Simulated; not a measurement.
**Cs4Ti: what a guessed cell relaxes into**

Aim: relax a trial structure of Cs4Ti and see where it ends.

Computed with an electronic-structure code (DFT PBE, scalar-relativistic, plane waves, PAW, unless a step's input says otherwise).

1 further run of the same task is left out (it didn't finish).

## 1. The starting structure

The structure is cubic, space group Pm-3m (No. 221). The conventional cell has a = 6.348 Å, b = 6.348 Å, c = 6.348 Å, α = 90.00°, β = 90.00°, γ = 90.00°. Cs (site symmetry 4/mmm) has 2 Ti at 3.17 Å as nearest neighbours. Around Cs (site symmetry m-3m) lie 12 Cs at 4.49 Å. Ti (site symmetry m-3m) is surrounded by 6 Cs at 3.17 Å.

As a file:

```
Cs Ti
1.0
     6.34781    0.00000    0.00000
     0.00000    6.34781    0.00000
     0.00000    0.00000    6.34781
Cs Ti
4 1
Direct
  0.00000 0.50000 0.50000
  0.50000 0.00000 0.50000
  0.50000 0.50000 0.00000
  0.00000 0.00000 0.00000
  0.50000 0.50000 0.50000
```

The cell is invented: random cell by space group and Wyckoff sites (Pm-3m, No. 221). Its size is a rough estimate.

## 2. A first look at the guess

input.yaml reads:

```yaml
crystal:
  lattice:
    - [6.34780704, 0.0, 0.0]
    - [0.0, 6.34780704, 0.0]
    - [0.0, 0.0, 6.34780704]
  atoms:
    - { symbol: Cs, position: [0.0, 0.5, 0.5] }
    - { symbol: Cs, position: [0.5, 0.0, 0.5] }
    - { symbol: Cs, position: [0.5, 0.5, 0.0] }
    - { symbol: Cs, position: [0.0, 0.0, 0.0] }
    - { symbol: Ti, position: [0.5, 0.5, 0.5] }
basis:
  ecutwfc: 420
kpoints:
  mp_grid: { grid: [4, 4, 4] }
hamiltonian:
  xc: pbe
scf:
  occupations: { method: gaussian, width: 0.1 }
  lower_state_search: "off"
output:
  forces: true
  stress: true
  eigenvalues: true
```

Launch:

```
$ dft run input.yaml --threads 1 --pin off --max-ram 2560MiB --backend cpu --events-out ev --progress --plain --runs-dir out
```

What it wrote, cut to the lines that bear on the results:

```text
Warning: RAYON_NUM_THREADS=1 ignored (pool sized by the plan → 1); use --threads N
[...]
Pseudopotentials: kind: paw
Pseudopotential: Cs, paw, valence charge 9, recommended cutoff 420 eV (normal), Cs.paw
Pseudopotential: Ti, paw, valence charge 12, recommended cutoff 420 eV (normal), Ti.paw
Functional definition: PBE
[...]
Crystal: 5 atoms, lattice volume = 255.783 Å³
Basis set: ecut = 420 eV, 4945 PW (Γ), exchange–correlation on 90×90×90 points (8 copies of the dense FFT grid, shifted against one another)
Bands: 29, of which v1, the nominal top of the filled ones, is band 24 counted from 1 (23 counted from 0)
Symmetry: 48 space group operations
Space group: Pm-3m (ITA 221), of the structure as read, at distance tolerance 6.3e-5 Å
[...]
SCF converged after 9 iterations
Free energy (F): -25176.806825 eV
[...]
E sigma→0 (E₀):  -25176.781121 eV
Entropy (-TS):   -0.051408 eV (-10.282 meV/atom)
Fermi energy:    6.334784 eV
[...]
--- Forces (eV/Å), atoms counted from 1 ---
  atom   1  Cs     0.00000000     0.00000000     0.00000000
  atom   2  Cs    -0.00000000    -0.00000000     0.00000000
  atom   3  Cs     0.00000000     0.00000000     0.00000000
  atom   4  Cs    -0.00000000     0.00000000     0.00000000
  atom   5  Ti     0.00000000     0.00000000    -0.00000000
[...]
--- Stress (GPa, compression-positive) ---
        2.649906       0.000000       0.000000
       -0.000000       2.649906       0.000000
        0.000000       0.000000       2.649906
  P = ⅓ Tr σ = 2.6499 GPa (26.499 kbar)
--- Band table (eV; the first three rows and the last of 10) ---
[...]
```

It took 6.3 s on 1 thread of Arm Neoverse V2, shared host; peak memory 0.47 GiB.

The probe gives pressure 2.6 GPa, largest force 0.00 eV/Å, gap on this mesh none (metal). A cheap, loose relaxation comes first.

(Part 1 of 4 ends here.)
